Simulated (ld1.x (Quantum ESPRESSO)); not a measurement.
# Bi: generating and testing a TM potential

Task: generate the file, and judge it by its errors in other configurations, its logarithmic derivatives, its ghosts and its cutoff.

The numbers are computed with ld1.x (Quantum ESPRESSO) 7.5 (PBEsol, fully relativistic, spin-unpolarised reference atom).

## (1) Starting point

The settings as typed:

```json
{
 "element": "bismuth (Bi, Z = 83)",
 "type": "norm-conserving Troullier–Martins (Kleinman–Bylander form)",
 "frozen core": "[Kr] 4d10 4f14 5s2",
 "valence charge": "21",
 "reference configuration": "5p6 5d10 6s2 6p3",
 "partial waves": "6s (bound): rc 1.50 bohr; 5p (bound): rc 1.20 bohr; 5d (bound): rc 1.50 bohr",
 "occupied shells without a wave": "6p",
 "local potential": "the d channel",
 "core correction": "a·sin(br)/r model core inside 0.95 bohr"
}
```

An earlier all-electron run gives the scale for the radii.

All-electron outer shells of the reference configuration (PBEsol, scalar-relativistic, ld1.x):

```tsv
shell	level (eV)	outermost node (bohr)	outermost maximum (bohr)
5s	-157.81	0.44	0.77
4f	-152.63	–	0.34
5p	-95.82	0.48	0.86
5d	-27.06	0.51	1.03
6s	-14.53	0.98	1.86
6p	-4.60	1.14	2.44
```

## (2) Generating the potential

Bi.in reads:

```
 &input
   title='Bi', zed=83., rel=2, dft='PBESOL', iswitch=3,
   config='[Xe] 4f14 5d10 6s2 6p3', rel_dist='average',
   nld=5, rlderiv=1.65, eminld=-9.0, emaxld=5.0, deld=0.04
 /
 &inputp
   pseudotype=2, tm=.true., lloc=2,
   nlcc=.true., rcore=0.95,
   file_pseudopw='Bi.UPF', file_wfcaegen='ae.wfc', file_wfcncgen='nc.wfc', file_beta='beta', file_chi='chi'
 /
3
6S  1  0   2.00   0.00  1.50  1.50  0.0
5P  2  1   6.00   0.00  1.20  1.20  0.0
5D  3  2  10.00   0.00  1.50  1.50  0.0
 &test
   configts(1)='5p6 5d10 6s2 6p3'
 /
```

Run with:

```console
$ ld1.x < Bi.in > Bi.out
```

What the program wrote to Bi.out (without the banner and most projector matrices):

```text
     Program LD1 v.7.5
     --------------------------- All-electron run ----------------------------

     Bi
     dirac relativistic calculation

     atomic number is 83.00
     dft =PBESOL   lsd =0 sic =0 latt =0  beta=0.20 tr2=1.0E-14
     Exchange-correlation= PBESOL
                           (   1   4  10   8   0   0   0)
     mesh =1283 r(mesh) = 100.09897 a.u. xmin = -7.00 dx = 0.01250
     1 Ry =  13.60569312 eV, c = 137.03599908

     n l j   nl                  e(Ry)          e(Ha)          e(eV)
     Spin orbit split results
     1 0 0.5 1S 1( 2.00)     -6651.0140     -3325.5070    -90491.6558
     2 0 0.5 2S 1( 2.00)     -1193.9244      -596.9622    -16244.1693
     2 1 0.5 2P 1( 2.00)     -1147.0283      -573.5141    -15606.1147
     2 1 1.5 2P 1( 4.00)      -976.5882      -488.2941    -13287.1593
     3 0 0.5 3S 1( 2.00)      -288.1348      -144.0674     -3920.2731
     3 1 0.5 3P 1( 2.00)      -266.9705      -133.4852     -3632.3186
     3 1 1.5 3P 1( 4.00)      -228.8113      -114.4057     -3113.1365
     4 0 0.5 4S 1( 2.00)       -66.0955       -33.0478      -899.2752
     4 1 0.5 4P 1( 2.00)       -56.9009       -28.4505      -774.1765
     4 1 1.5 4P 1( 4.00)       -47.4898       -23.7449      -646.1312
     3 2 1.5 3D 1( 4.00)      -194.1743       -97.0871     -2641.8756
     3 2 2.5 3D 1( 6.00)      -186.0842       -93.0421     -2531.8039
     5 0 0.5 5S 1( 2.00)       -11.5555        -5.7778      -157.2212
     5 1 0.5 5P 1( 2.00)        -8.3662        -4.1831      -113.8274
     5 1 1.5 5P 1( 4.00)        -6.5479        -3.2740       -89.0892
     4 2 1.5 4D 1( 4.00)       -32.5494       -16.2747      -442.8565
     4 2 2.5 4D 1( 6.00)       -30.7932       -15.3966      -418.9632
     4 3 2.5 4F 1( 6.00)       -11.3977        -5.6988      -155.0735
     4 3 3.5 4F 1( 8.00)       -10.9941        -5.4971      -149.5826
     5 2 1.5 5D 1( 4.00)        -2.1111        -1.0555       -28.7224
     5 2 2.5 5D 1( 6.00)        -1.8903        -0.9452       -25.7190
     6 0 0.5 6S 1( 2.00)        -1.0622        -0.5311       -14.4522
     6 1 0.5 6P 1( 1.00)        -0.4432        -0.2216        -6.0300
     6 1 1.5 6P 1( 2.00)        -0.3003        -0.1502        -4.0864
     Averaged results
     1 0     1S 1( 2.00)     -6651.0140     -3325.5070    -90491.6558
     2 0     2S 1( 2.00)     -1193.9244      -596.9622    -16244.1693
     2 1     2P 1( 6.00)     -1033.4016      -516.7008    -14060.1444
     3 0     3S 1( 2.00)      -288.1348      -144.0674     -3920.2731
     3 1     3P 1( 6.00)      -241.5310      -120.7655     -3286.1972
     4 0     4S 1( 2.00)       -66.0955       -33.0478      -899.2752
     4 1     4P 1( 6.00)       -50.6268       -25.3134      -688.8130
     3 2     3D 1(10.00)      -189.3202       -94.6601     -2575.8325
     5 0     5S 1( 2.00)       -11.5555        -5.7778      -157.2212
     5 1     5P 1( 6.00)        -7.1540        -3.5770       -97.3353
     4 2     4D 1(10.00)       -31.4957       -15.7478      -428.5205
     4 3     4F 1(14.00)       -11.1671        -5.5835      -151.9358
     5 2     5D 1(10.00)        -1.9786        -0.9893       -26.9203
     6 0     6S 1( 2.00)        -1.0622        -0.5311       -14.4522
     6 1     6P 1( 3.00)        -0.3480        -0.1740        -4.7342

     final scf error:  3.7E-15 reached in  26 iterations

     Etot =  -43151.456244 Ry,  -21575.728122 Ha, -587105.471470 eV

     Ekin =   50477.039085 Ry,   25238.519542 Ha,  686775.103546 eV
     Encl = -109438.486313 Ry,  -54719.243156 Ha,-1488986.460614 eV
     Eh   =   16595.656305 Ry,    8297.828153 Ha,  225795.406863 eV
     Exc  =    -785.665322 Ry,    -392.832661 Ha,  -10689.521266 eV

     normalization and overlap integrals

     s(1S/1S) =  1.000000  <r> =   0.0158  <r2> =    0.0003  r(max) =   0.0096
     s(2S/2S) =  1.000000  <r> =   0.0658  <r2> =    0.0052  r(max) =   0.0561
     s(2P/2P) =  1.000000  <r> =   0.0539  <r2> =    0.0036  r(max) =   0.0415
     s(2P/2P) =  1.000000  <r> =   0.0629  <r2> =    0.0048  r(max) =   0.0489
     s(3S/3S) =  1.000000  <r> =   0.1710  <r2> =    0.0336  r(max) =   0.1582
     s(3P/3P) =  1.000000  <r> =   0.1616  <r2> =    0.0305  r(max) =   0.1486
     s(3P/3P) =  1.000000  <r> =   0.1780  <r2> =    0.0368  r(max) =   0.1643
     s(4S/4S) =  1.000000  <r> =   0.3770  <r2> =    0.1606  r(max) =   0.3565
     s(4P/4P) =  1.000000  <r> =   0.3778  <r2> =    0.1626  r(max) =   0.3521
     s(4P/4P) =  1.000000  <r> =   0.4126  <r2> =    0.1935  r(max) =   0.3843
     s(3D/3D) =  1.000000  <r> =   0.1545  <r2> =    0.0280  r(max) =   0.1279
     s(3D/3D) =  1.000000  <r> =   0.1595  <r2> =    0.0297  r(max) =   0.1312
     s(5S/5S) =  1.000000  <r> =   0.8314  <r2> =    0.7745  r(max) =   0.7739
     s(5P/5P) =  1.000000  <r> =   0.8851  <r2> =    0.8831  r(max) =   0.8034
     s(5P/5P) =  1.000000  <r> =   0.9751  <r2> =    1.0723  r(max) =   0.8879
     s(4D/4D) =  1.000000  <r> =   0.4162  <r2> =    0.2001  r(max) =   0.3748
     s(4D/4D) =  1.000000  <r> =   0.4273  <r2> =    0.2107  r(max) =   0.3843
     s(4F/4F) =  1.000000  <r> =   0.4381  <r2> =    0.2292  r(max) =   0.3391
     s(4F/4F) =  1.000000  <r> =   0.4443  <r2> =    0.2356  r(max) =   0.3434
     s(5D/5D) =  1.000000  <r> =   1.2113  <r2> =    1.6988  r(max) =   1.0188
     s(5D/5D) =  1.000000  <r> =   1.2555  <r2> =    1.8285  r(max) =   1.0446
     s(6S/6S) =  1.000000  <r> =   2.1746  <r2> =    5.3578  r(max) =   1.8798
     s(6P/6P) =  1.000000  <r> =   2.7414  <r2> =    8.6861  r(max) =   2.2393
     s(6P/6P) =  1.000000  <r> =   3.1848  <r2> =   11.7838  r(max) =   2.5694

     ------------------------ End of All-electron run ------------------------

     --------------------- Generating NC pseudopotential ---------------------

      Generating local pot.: lloc=2, j= 1.50, matching radius rcloc =   1.5000

      Generating local pot.: lloc=2, j= 2.50, matching radius rcloc =   1.5000

      Computing core charge for nlcc:

       r > 0.96 : true rho core
       r < 0.96 : rho core = a sin(br)/r    a=  12.11  b=   2.82

      Integrated core pseudo-charge :   8.17

     Fully relativistic calculation: |psi|^2

     Wfc 6S LC norm =  0.99988397 SC norm =  0.00010906 missing  0.00000696

     Wfc 5P LC norm =  0.99934105 SC norm =  0.00065865 missing  0.00000030

     Wfc 5P LC norm =  0.99944519 SC norm =  0.00055305 missing  0.00000176

      Wfc   6S  rcut= 1.501  Using Troullier-Martins method

      Wfc   5P  rcut= 1.199  Using Troullier-Martins method

      Wfc   5P  rcut= 1.199  Using Troullier-Martins method

     ------------------- End of pseudopotential generation -------------------

     [... the all-electron block is printed once more ...]


     Computing logarithmic derivative in   1.64860
     Computing logarithmic derivative in   1.64860
     Computing the partial wave expansion
     R is outside the sphere for l=    0 j= 0.50
     R is outside the sphere for l=    1 j= 0.50
     R is outside the sphere for l=    1 j= 1.50
       no projector for channel:   2
       no projector for channel:   2

     ---------------------- Testing the pseudopotential ----------------------

     Bi
     dirac relativistic calculation

     atomic number is 83.00   valence charge is 21.00
     dft =PBESOL   lsd =0 sic =0 latt =0  beta=0.20 tr2=1.0E-14
     mesh =1283 r(mesh) = 100.09897 xmin = -7.00 dx = 0.01250

     n l  j  nl             e AE (Ry)       e PS (Ry)    De AE-PS (Ry)
     2 1 0.5 5P   1( 2.00)       -8.36616       -8.36617        0.00001
     2 1 1.5 5P   1( 4.00)       -6.54794       -6.54803        0.00009
     3 2 1.5 5D   1( 4.00)       -2.11106       -1.97559       -0.13547  !
     3 2 2.5 5D   1( 6.00)       -1.89031       -1.97559        0.08528  !
     1 0 0.5 6S   1( 2.00)       -1.06222       -1.06221       -0.00001
     3 1 0.5 6P   1( 1.00)       -0.44319       -0.50425        0.06106  !
     3 1 1.5 6P   1( 2.00)       -0.30034       -0.29898       -0.00137

     eps = 5.6E-15  iter = 16

     Etot =  -43151.456244 Ry,  -21575.728122 Ha, -587105.471470 eV
     Etotps =  -351.122770 Ry,    -175.561385 Ha,   -4777.268661 eV

     Ekin =     120.650670 Ry,      60.325335 Ha,    1641.535990 eV
     Encl =    -711.887685 Ry,    -355.943842 Ha,   -9685.725375 eV
     Ehrt =     281.782716 Ry,     140.891358 Ha,    3833.849164 eV
     Ecxc =     -44.480528 Ry,     -22.240264 Ha,    -605.188418 eV
     (Ecc =      -9.880386 Ry,      -4.940193 Ha,    -134.429497 eV)
     Epseu=       2.812056 Ry,       1.406028 Ha,      38.259978 eV

     ---------------------- End of pseudopotential test ----------------------
```

It took 2.1 s on 1 thread, shared host. This counts the later configuration tests of the new file too.

(Part 1 of 2 ends here.)
